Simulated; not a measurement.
# The pair H₃N···H₂: a pair, distance and turn

Aim: map the energy of the pair H₃N···H₂ over two coordinates, and find its wells, ridges and stiffness.

The runs use an electronic-structure code; RKS B3LYP-D4/def2-TZVPD.

## 1. The system as given

6 atoms, charge 0, spin multiplicity 1.

Atoms are counted from 1 here; the program's logs count them from 0.

Bond lengths: N1–H2 1.026 Å, N1–H3 1.025 Å, N1–H4 1.026 Å, H5–H6 0.767 Å. Angles: H2–N1–H3 106.4°, H2–N1–H4 106.4°, H3–N1–H4 106.3°.

Geometry (Å):

```
N     0.20777   -0.09446   -1.16334
H     0.03711   -1.08833   -1.35056
H     0.04640    0.04303   -0.16002
H    -0.53281    0.42372   -1.64825
H     0.48358    0.47621    2.12271
H    -0.24205    0.23983    2.19947
```

This geometry comes from a loose relaxation at PBE in a small basis, which is not shown.

## 2. Relaxing the molecule

input.yaml reads:

```yaml
crystal:
  periodic: [false, false, false]
  atoms:
    - { symbol: "N", position_ang: [0.207774, -0.094461, -1.163343] }
    - { symbol: H, position_ang: [0.037109, -1.088333, -1.350563] }
    - { symbol: H, position_ang: [0.046396, 0.04303, -0.16002] }
    - { symbol: H, position_ang: [-0.53281, 0.423724, -1.648249] }
    - { symbol: H, position_ang: [0.483583, 0.476206, 2.122706] }
    - { symbol: H, position_ang: [-0.242052, 0.239834, 2.199468] }
basis:
  gaussian: { orbitals: def2-TZVPD }
hamiltonian:
  xc: { name: B3LYP }
  dispersion: d4
output:
  forces: true
relax:
  f_tol: 0.003
  max_steps: 120
```

Launch:

```bash
$ dft run input.yaml --threads 1 --pin off --max-ram 2560MiB --backend cpu --events-out ev --progress --plain --runs-dir out
```

Standard output:

```text
Warning: RAYON_NUM_THREADS=1 ignored (pool sized by the plan → 1); use --threads N
The last accepted step is kept in <dir> (removed where the run ends without a failure and the disk answers)
Engine: dft, aarch64-unknown-linux-gnu
Functional definition: B3LYP
  parameter a0 = 0.2
  parameter ax = 0.72
  parameter ac = 0.81
  exchange = (1 - a0 - ax)*slater_x + ax*b88_x + a0*exact_x
  correlation = (1 - ac)*vwn_rpa_c + ac*lyp_c
434 factors; their error is unknown
mean field evaluation 1: about -1565.5092 eV, gradient 5.9e1 eV
mean field evaluation 2: about -1554.2644 eV, gradient 8.7e1 eV
mean field evaluation 4: about -1571.9217 eV, gradient 5.8e-1 eV
mean field evaluation 8: about -1571.9130 eV, gradient 3.4e-1 eV
mean field -1571.91316617 eV, -57.7667433756 hartree, gradient 2.4e-5 eV, S^2 0.000000; 0 other end points of the search recorded, 0 dependent functions left out
the calculation of the forces begins
reference -1571.91337925 eV, -57.7667512061 hartree; 6, 6 occupied and 76, 76 virtual orbitals, 434 factors
relax step   1: F+E_penalty+E_count = -1571.94729882 eV  Δ(F+E_penalty+E_count) = +0.000e0 eV  max|allowed force component| = 7.203e-1 eV/Å  Δτ_max = 0.0000 Å  (24 SCF iters, accepted)
these checks for a lower state are left out or cut short: starts, cluster_reference, orbital_swaps, neighbouring_geometries, increment
434 factors; their error is unknown
mean field evaluation 16: about -1571.9343 eV, gradient 1.9e0 eV
mean field -1571.93267827 eV, -57.7674604321 hartree, gradient 1.8e-5 eV, S^2 0.000000; 0 other end points of the search recorded, 0 dependent functions left out
the calculation of the forces begins
reference -1571.93289388 eV, -57.7674683556 hartree; 6, 6 occupied and 76, 76 virtual orbitals, 434 factors
relax step   2: F+E_penalty+E_count = -1571.96471151 eV  Δ(F+E_penalty+E_count) = -1.741e-2 eV  max|allowed force component| = 2.121e-1 eV/Å  Δτ_max = 0.1205 Å  (27 SCF iters, accepted)
these checks for a lower state are left out or cut short: starts, cluster_reference, orbital_swaps, neighbouring_geometries, increment
434 factors; their error is unknown
mean field -1571.93390228 eV, -57.7675054137 hartree, gradient 1.8e-5 eV, S^2 0.000000; 0 other end points of the search recorded, 0 dependent functions left out
the calculation of the forces begins
reference -1571.93411796 eV, -57.7675133397 hartree; 6, 6 occupied and 76, 76 virtual orbitals, 434 factors
relax step   3: F+E_penalty+E_count = -1571.96576871 eV  Δ(F+E_penalty+E_count) = -1.057e-3 eV  max|allowed force component| = 8.291e-2 eV/Å  Δτ_max = 0.0151 Å  (28 SCF iters, accepted)
[... from here on, the SCF cycles and remarks between the steps are left out ...]
relax step   4: F+E_penalty+E_count = -1571.96642891 eV  Δ(F+E_penalty+E_count) = -6.602e-4 eV  max|allowed force component| = 6.374e-3 eV/Å  Δτ_max = 0.0311 Å  (27 SCF iters, accepted)
relax step   5: F+E_penalty+E_count = -1571.96594159 eV  Δ(F+E_penalty+E_count) = +4.873e-4 eV  max|allowed force component| = 2.214e-1 eV/Å  Δτ_max = 0.0685 Å  (27 SCF iters, rejected (line search))
relax step   6: F+E_penalty+E_count = -1571.96665960 eV  Δ(F+E_penalty+E_count) = -2.307e-4 eV  max|allowed force component| = 2.390e-2 eV/Å  Δτ_max = 0.0334 Å  (28 SCF iters, accepted)
relax step   7: F+E_penalty+E_count = -1571.96514160 eV  Δ(F+E_penalty+E_count) = +1.518e-3 eV  max|allowed force component| = 2.745e-1 eV/Å  Δτ_max = 0.0982 Å  (26 SCF iters, rejected (line search))
relax step   8: F+E_penalty+E_count = -1571.96691444 eV  Δ(F+E_penalty+E_count) = -2.548e-4 eV  max|allowed force component| = 6.240e-2 eV/Å  Δτ_max = 0.0413 Å  (27 SCF iters, accepted)
relax step   9: F+E_penalty+E_count = -1571.96706279 eV  Δ(F+E_penalty+E_count) = -1.484e-4 eV  max|allowed force component| = 1.243e-1 eV/Å  Δτ_max = 0.0496 Å  (27 SCF iters, accepted)
relax step  10: F+E_penalty+E_count = -1571.96758232 eV  Δ(F+E_penalty+E_count) = -5.195e-4 eV  max|allowed force component| = 6.734e-2 eV/Å  Δτ_max = 0.0315 Å  (27 SCF iters, accepted)
relax step  11: F+E_penalty+E_count = -1571.96773745 eV  Δ(F+E_penalty+E_count) = -1.551e-4 eV  max|allowed force component| = 1.871e-1 eV/Å  Δτ_max = 0.0875 Å  (26 SCF iters, accepted)
relax step  12: F+E_penalty+E_count = -1571.96855088 eV  Δ(F+E_penalty+E_count) = -8.134e-4 eV  max|allowed force component| = 9.185e-2 eV/Å  Δτ_max = 0.0295 Å  (27 SCF iters, accepted)
relax step  13: F+E_penalty+E_count = -1571.96909302 eV  Δ(F+E_penalty+E_count) = -5.421e-4 eV  max|allowed force component| = 1.292e-1 eV/Å  Δτ_max = 0.0637 Å  (27 SCF iters, accepted)
relax step  14: F+E_penalty+E_count = -1571.96993294 eV  Δ(F+E_penalty+E_count) = -8.399e-4 eV  max|allowed force component| = 1.067e-1 eV/Å  Δτ_max = 0.0652 Å  (27 SCF iters, accepted)
relax step  15: F+E_penalty+E_count = -1571.97090101 eV  Δ(F+E_penalty+E_count) = -9.681e-4 eV  max|allowed force component| = 1.245e-1 eV/Å  Δτ_max = 0.0717 Å  (28 SCF iters, accepted)
relax step  16: F+E_penalty+E_count = -1571.97195023 eV  Δ(F+E_penalty+E_count) = -1.049e-3 eV  max|allowed force component| = 1.342e-1 eV/Å  Δτ_max = 0.0772 Å  (27 SCF iters, accepted)
relax step  17: F+E_penalty+E_count = -1571.97365022 eV  Δ(F+E_penalty+E_count) = -1.700e-3 eV  max|allowed force component| = 1.571e-1 eV/Å  Δτ_max = 0.0944 Å  (27 SCF iters, accepted)
relax step  18: F+E_penalty+E_count = -1571.94387245 eV  Δ(F+E_penalty+E_count) = +2.978e-2 eV  max|allowed force component| = 1.065e0 eV/Å  Δτ_max = 0.1483 Å  (26 SCF iters, rejected (line search))
relax step  19: F+E_penalty+E_count = -1571.97658041 eV  Δ(F+E_penalty+E_count) = -2.930e-3 eV  max|allowed force component| = 3.328e-2 eV/Å  Δτ_max = 0.0742 Å  (28 SCF iters, accepted)
relax step  20: F+E_penalty+E_count = -1571.97307258 eV  Δ(F+E_penalty+E_count) = +3.508e-3 eV  max|allowed force component| = 4.395e-1 eV/Å  Δτ_max = 0.0964 Å  (26 SCF iters, rejected (line search))
relax step  21: F+E_penalty+E_count = -1571.97787897 eV  Δ(F+E_penalty+E_count) = -1.299e-3 eV  max|allowed force component| = 2.439e-2 eV/Å  Δτ_max = 0.0482 Å  (28 SCF iters, accepted)
relax step  22: F+E_penalty+E_count = -1571.97902711 eV  Δ(F+E_penalty+E_count) = -1.148e-3 eV  max|allowed force component| = 8.020e-2 eV/Å  Δτ_max = 0.0494 Å  (28 SCF iters, accepted)
relax step  23: F+E_penalty+E_count = -1571.98064982 eV  Δ(F+E_penalty+E_count) = -1.623e-3 eV  max|allowed force component| = 1.455e-1 eV/Å  Δτ_max = 0.0732 Å  (28 SCF iters, accepted)
relax step  24: F+E_penalty+E_count = -1571.98198465 eV  Δ(F+E_penalty+E_count) = -1.335e-3 eV  max|allowed force component| = 2.793e-1 eV/Å  Δτ_max = 0.1097 Å  (26 SCF iters, accepted)
relax step  25: F+E_penalty+E_count = -1571.98428644 eV  Δ(F+E_penalty+E_count) = -2.302e-3 eV  max|allowed force component| = 2.082e-1 eV/Å  Δτ_max = 0.0852 Å  (29 SCF iters, accepted)
relax step  26: F+E_penalty+E_count = -1571.98690884 eV  Δ(F+E_penalty+E_count) = -2.622e-3 eV  max|allowed force component| = 5.989e-2 eV/Å  Δτ_max = 0.0995 Å  (28 SCF iters, accepted)
relax step  27: F+E_penalty+E_count = -1571.97912189 eV  Δ(F+E_penalty+E_count) = +7.787e-3 eV  max|allowed force component| = 2.433e-1 eV/Å  Δτ_max = 0.0403 Å  (27 SCF iters, rejected (line search))
relax step  28: F+E_penalty+E_count = -1571.98748138 eV  Δ(F+E_penalty+E_count) = -5.725e-4 eV  max|allowed force component| = 1.532e-2 eV/Å  Δτ_max = 0.0195 Å  (30 SCF iters, accepted)
relax step  29: F+E_penalty+E_count = -1571.98812516 eV  Δ(F+E_penalty+E_count) = -6.438e-4 eV  max|allowed force component| = 1.728e-1 eV/Å  Δτ_max = 0.0976 Å  (28 SCF iters, accepted)
relax step  30: F+E_penalty+E_count = -1571.98899839 eV  Δ(F+E_penalty+E_count) = -8.732e-4 eV  max|allowed force component| = 4.904e-2 eV/Å  Δτ_max = 0.0323 Å  (29 SCF iters, accepted)
relax step  31: F+E_penalty+E_count = -1571.98946672 eV  Δ(F+E_penalty+E_count) = -4.683e-4 eV  max|allowed force component| = 5.841e-3 eV/Å  Δτ_max = 0.0415 Å  (29 SCF iters, accepted)
relax step  32: F+E_penalty+E_count = -1571.98470659 eV  Δ(F+E_penalty+E_count) = +4.760e-3 eV  max|allowed force component| = 5.305e-1 eV/Å  Δτ_max = 0.1638 Å  (28 SCF iters, rejected (line search))
relax step  33: F+E_penalty+E_count = -1571.98969262 eV  Δ(F+E_penalty+E_count) = -2.259e-4 eV  max|allowed force component| = 5.710e-3 eV/Å  Δτ_max = 0.0328 Å  (29 SCF iters, accepted)
relax step  34: F+E_penalty+E_count = -1571.98922718 eV  Δ(F+E_penalty+E_count) = +4.654e-4 eV  max|allowed force component| = 2.186e-1 eV/Å  Δτ_max = 0.0978 Å  (28 SCF iters, rejected (line search))
relax step  35: F+E_penalty+E_count = -1571.98975740 eV  Δ(F+E_penalty+E_count) = -6.478e-5 eV  max|allowed force component| = 3.258e-2 eV/Å  Δτ_max = 0.0308 Å  (29 SCF iters, accepted)
relax step  36: F+E_penalty+E_count = -1571.98997502 eV  Δ(F+E_penalty+E_count) = -2.176e-4 eV  max|allowed force component| = 4.308e-2 eV/Å  Δτ_max = 0.0495 Å  (28 SCF iters, accepted)
relax step  37: F+E_penalty+E_count = -1571.99007093 eV  Δ(F+E_penalty+E_count) = -9.591e-5 eV  max|allowed force component| = 2.471e-2 eV/Å  Δτ_max = 0.0169 Å  (28 SCF iters, accepted)
relax step  38: F+E_penalty+E_count = -1571.99012311 eV  Δ(F+E_penalty+E_count) = -5.218e-5 eV  max|allowed force component| = 1.292e-2 eV/Å  Δτ_max = 0.0244 Å  (28 SCF iters, accepted)
relax step  39: F+E_penalty+E_count = -1571.99015596 eV  Δ(F+E_penalty+E_count) = -3.285e-5 eV  max|allowed force component| = 1.616e-2 eV/Å  Δτ_max = 0.0209 Å  (29 SCF iters, accepted)
relax step  40: F+E_penalty+E_count = -1571.99016735 eV  Δ(F+E_penalty+E_count) = -1.139e-5 eV  max|allowed force component| = 5.392e-3 eV/Å  Δτ_max = 0.0045 Å  (30 SCF iters, accepted)
relax step  41: F+E_penalty+E_count = -1571.99016976 eV  Δ(F+E_penalty+E_count) = -2.412e-6 eV  max|allowed force component| = 2.066e-3 eV/Å  Δτ_max = 0.0065 Å  (30 SCF iters, accepted)
these checks for a lower state are left out or cut short: starts, cluster_reference, orbital_swaps, neighbouring_geometries, increment
434 factors; their error is unknown
mean field -1571.95517902 eV, -57.7682873196 hartree, gradient 1.8e-5 eV, S^2 0.000000; 0 other end points of the search recorded, 0 dependent functions left out
the calculation of the forces begins
reference -1571.95540172 eV, -57.7682955036 hartree; 6, 6 occupied and 76, 76 virtual orbitals, 434 factors
relax step  42: F+E_penalty+E_count = -1571.99017007 eV  Δ(F+E_penalty+E_count) = -3.112e-7 eV  max|allowed force component| = 7.020e-4 eV/Å  Δτ_max = 0.0031 Å  (30 SCF iters, accepted)
434 factors; their error is unknown
mean field evaluation 320: about -1571.9552 eV, gradient 5.0e-4 eV
mean field -1571.95517902 eV, -57.7682873196 hartree, gradient 1.8e-5 eV, S^2 0.000000; 1 other end points of the search recorded, 0 dependent functions left out
the calculation of the forces begins
reference -1571.95540172 eV, -57.7682955036 hartree; 6, 6 occupied and 76, 76 virtual orbitals, 434 factors
Total energy: -1571.99039277 eV, -57.7695814009 hartree
Atom 0 at    -0.142291    -0.171595    -0.820521 Å, force     0.000702    -0.000265    -0.000061 eV/Å
Atom 1 at     0.479630    -0.894686    -1.165732 Å, force    -0.000255     0.000349     0.000141 eV/Å
Atom 2 at    -1.091549    -0.494107    -0.974361 Å, force    -0.000546    -0.000211    -0.000055 eV/Å
Atom 3 at    -0.005047     0.645962    -1.404950 Å, force     0.000090     0.000087    -0.000004 eV/Å
Atom 4 at     0.317191     0.381663     1.822464 Å, force     0.000037     0.000143     0.000023 eV/Å
Atom 5 at     0.442067     0.532763     2.543099 Å, force    -0.000028    -0.000103    -0.000044 eV/Å
Dipole moment:    -0.061000    -0.073233    -0.348281 e Å
```

Run time: 38 s. Hardware: 1 thread of Arm Neoverse V2, shared host; peak memory 0.11 GiB.

The steps of the relaxation: (not every step is listed) (the energy doesn't fall at every step)

```
step  energy from step 1 (eV)  largest force component (eV/Å)
   1                   0.0000                          0.7203
   2                  -0.0174                          0.2121
   3                  -0.0185                          0.0829
   4                  -0.0191                          0.0064
   5                  -0.0186                          0.2214
   6                  -0.0194                          0.0239
   7                  -0.0178                          0.2745
   8                  -0.0196                          0.0624
   9                  -0.0198                          0.1243
  11                  -0.0204                          0.1871
  13                  -0.0218                          0.1292
  15                  -0.0236                          0.1245
  17                  -0.0264                          0.1571
  19                  -0.0293                          0.0333
  21                  -0.0306                          0.0244
  23                  -0.0334                          0.1455
  25                  -0.0370                          0.2082
  27                  -0.0318                          0.2433
  29                  -0.0408                          0.1728
  31                  -0.0422                          0.0058
  33                  -0.0424                          0.0057
  35                  -0.0425                          0.0326
  37                  -0.0428                          0.0247
  38                  -0.0428                          0.0129
  39                  -0.0429                          0.0162
  40                  -0.0429                          0.0054
  41                  -0.0429                          0.0021
  42                  -0.0429                          0.0007
```

Close pairs (by a distance rule), those that changed most:

```
 bond  before (Å)  after (Å)  change (Å)
H5–H6       0.767      0.747      -0.020
N1–H4       1.026      1.014      -0.011
N1–H2       1.026      1.014      -0.011
N1–H3       1.025      1.014      -0.011
```

## 3. Reference: NH₃ by itself, as typed

input.yaml reads:

```yaml
crystal:
  periodic: [false, false, false]
  atoms:
    - { symbol: "N", position_ang: [-0.142291, -0.171595, -0.820521] }
    - { symbol: H, position_ang: [0.47963, -0.894686, -1.165732] }
    - { symbol: H, position_ang: [-1.091549, -0.494107, -0.974361] }
    - { symbol: H, position_ang: [-0.005047, 0.645962, -1.40495] }
basis:
  gaussian: { orbitals: def2-TZVPD }
hamiltonian:
  xc: { name: B3LYP }
  dispersion: d4
output:
  forces: true
```

Launch:

```bash
$ dft run input.yaml --threads 1 --pin off --max-ram 2560MiB --backend cpu --events-out ev --progress --plain --runs-dir out
```

Standard output (excerpt; [...] marks lines left out):

```text
Warning: RAYON_NUM_THREADS=1 ignored (pool sized by the plan → 1); use --threads N
[...]
[... 1 set-up line as earlier in the session ...]
[...]
332 factors; their error is unknown
[...]
mean field -1539.83228201 eV, -56.5877926281 hartree, gradient 4.6e-5 eV, S^2 0.000000; 0 other end points of the search recorded, 0 dependent functions left out
[...]
reference -1539.83244775 eV, -56.5877987191 hartree; 5, 5 occupied and 59, 59 virtual orbitals, 332 factors
Total energy: -1539.85052326 eV, -56.5884629815 hartree
Atom 0 at    -0.142291    -0.171595    -0.820521 Å, force     0.001385     0.000631     0.003938 eV/Å
Atom 1 at     0.479630    -0.894686    -1.165732 Å, force    -0.003359     0.002781    -0.001258 eV/Å
Atom 2 at    -1.091549    -0.494107    -0.974361 Å, force     0.002969     0.000555    -0.002241 eV/Å
Atom 3 at    -0.005047     0.645962    -1.404950 Å, force    -0.000995    -0.003966    -0.000440 eV/Å
Dipole moment:    -0.052488    -0.062961    -0.299146 e Å
```

Wall time 0.49 s (1 thread of Arm Neoverse V2, shared host); peak memory 0.081 GiB.

## 4. The part H2 alone, at the geometry typed

input.yaml reads:

```yaml
crystal:
  periodic: [false, false, false]
  atoms:
    - { symbol: H, position_ang: [0.317191, 0.381663, 1.822464] }
    - { symbol: H, position_ang: [0.442067, 0.532763, 2.543099] }
basis:
  gaussian: { orbitals: def2-TZVPD }
hamiltonian:
  xc: { name: B3LYP }
  dispersion: d4
output:
  forces: true
```

Launch:

```bash
$ dft run input.yaml --threads 1 --pin off --max-ram 2560MiB --backend cpu --events-out ev --progress --plain --runs-dir out
```

Standard output (excerpt; [...] marks lines left out):

```text
Warning: RAYON_NUM_THREADS=1 ignored (pool sized by the plan → 1); use --threads N
[...]
[... 1 set-up line as earlier in the session ...]
[...]
102 factors; their error is unknown
[...]
mean field -32.10062305 eV, -1.1796761385 hartree, gradient 2.3e-6 eV, S^2 0.000000; 0 other end points of the search recorded, 0 dependent functions left out
[...]
reference -32.10075320 eV, -1.1796809213 hartree; 1, 1 occupied and 17, 17 virtual orbitals, 102 factors
Total energy: -32.10390472 eV, -1.1797967375 hartree
Atom 0 at     0.317191     0.381663     1.822464 Å, force     0.017058     0.020641     0.098441 eV/Å
Atom 1 at     0.442067     0.532763     2.543099 Å, force    -0.017058    -0.020641    -0.098441 eV/Å
Dipole moment:    -0.000000    -0.000000    -0.000000 e Å
```

It took 0.1 s on 1 thread of Arm Neoverse V2, shared host; peak memory 0.058 GiB.

## 5. Plan of the scan

The axes are (1) distance N1···H5: 15 values from 2.301 to 4.901 Å; (2) turn of H5, H6 about its own atom H5: 15 values from −180 to 156 °, periodic.

Nothing else is relaxed (both partners rigid). Energies count from the two partners far apart, frozen as in the relaxed pair, each in its own basis (no counterpoise correction). Points are written as (first, second).

Below, 3 of the grid's runs; all are launched alike.

## 6. Grid point (3.489 Å, −180°)

input.yaml reads:

```yaml
crystal:
  periodic: [false, false, false]
  atoms:
    - { symbol: "N", position_ang: [-0.142291, -0.171595, -0.820521] }
    - { symbol: H, position_ang: [0.47963, -0.894686, -1.165732] }
    - { symbol: H, position_ang: [-1.091549, -0.494107, -0.974361] }
    - { symbol: H, position_ang: [-0.005047, 0.645962, -1.40495] }
    - { symbol: H, position_ang: [0.442989, 0.533135, 2.546068] }
    - { symbol: H, position_ang: [0.317757, 0.381822, 1.82554] }
basis:
  gaussian: { orbitals: def2-TZVPD }
hamiltonian:
  xc: { name: B3LYP }
  dispersion: d4
output:
  forces: true
```

Launch:

```bash
$ dft run input.yaml --threads 1 --pin off --max-ram 2560MiB --backend cpu --events-out ev --progress --plain --runs-dir out
```

Standard output (excerpt; [...] marks lines left out):

```text
Warning: RAYON_NUM_THREADS=1 ignored (pool sized by the plan → 1); use --threads N
[...]
[... 1 set-up line as earlier in the session ...]
[...]
434 factors; their error is unknown
[...]
mean field -1571.95521329 eV, -57.7682885789 hartree, gradient 1.7e-5 eV, S^2 0.000000; 0 other end points of the search recorded, 0 dependent functions left out
[...]
reference -1571.95543538 eV, -57.7682967404 hartree; 6, 6 occupied and 76, 76 virtual orbitals, 434 factors
Total energy: -1571.99039147 eV, -57.7695813532 hartree
Atom 0 at    -0.142291    -0.171595    -0.820521 Å, force     0.000713    -0.000183     0.000376 eV/Å
Atom 1 at     0.479630    -0.894686    -1.165732 Å, force    -0.000265     0.000362     0.000169 eV/Å
Atom 2 at    -1.091549    -0.494107    -0.974361 Å, force    -0.000484    -0.000192    -0.000097 eV/Å
Atom 3 at    -0.005047     0.645962    -1.404950 Å, force     0.000073     0.000046     0.000039 eV/Å
Atom 4 at     0.442989     0.533135     2.546068 Å, force    -0.000170    -0.000295    -0.000619 eV/Å
Atom 5 at     0.317757     0.381822     1.825540 Å, force     0.000133     0.000261     0.000131 eV/Å
Dipole moment:    -0.060979    -0.073192    -0.348116 e Å
```

Run time: 0.94 s. Hardware: 1 thread of Arm Neoverse V2, shared host; peak memory 0.097 GiB.

Energy on the map's scale: −3.5 kJ/mol.

[end of part 1 of 2]
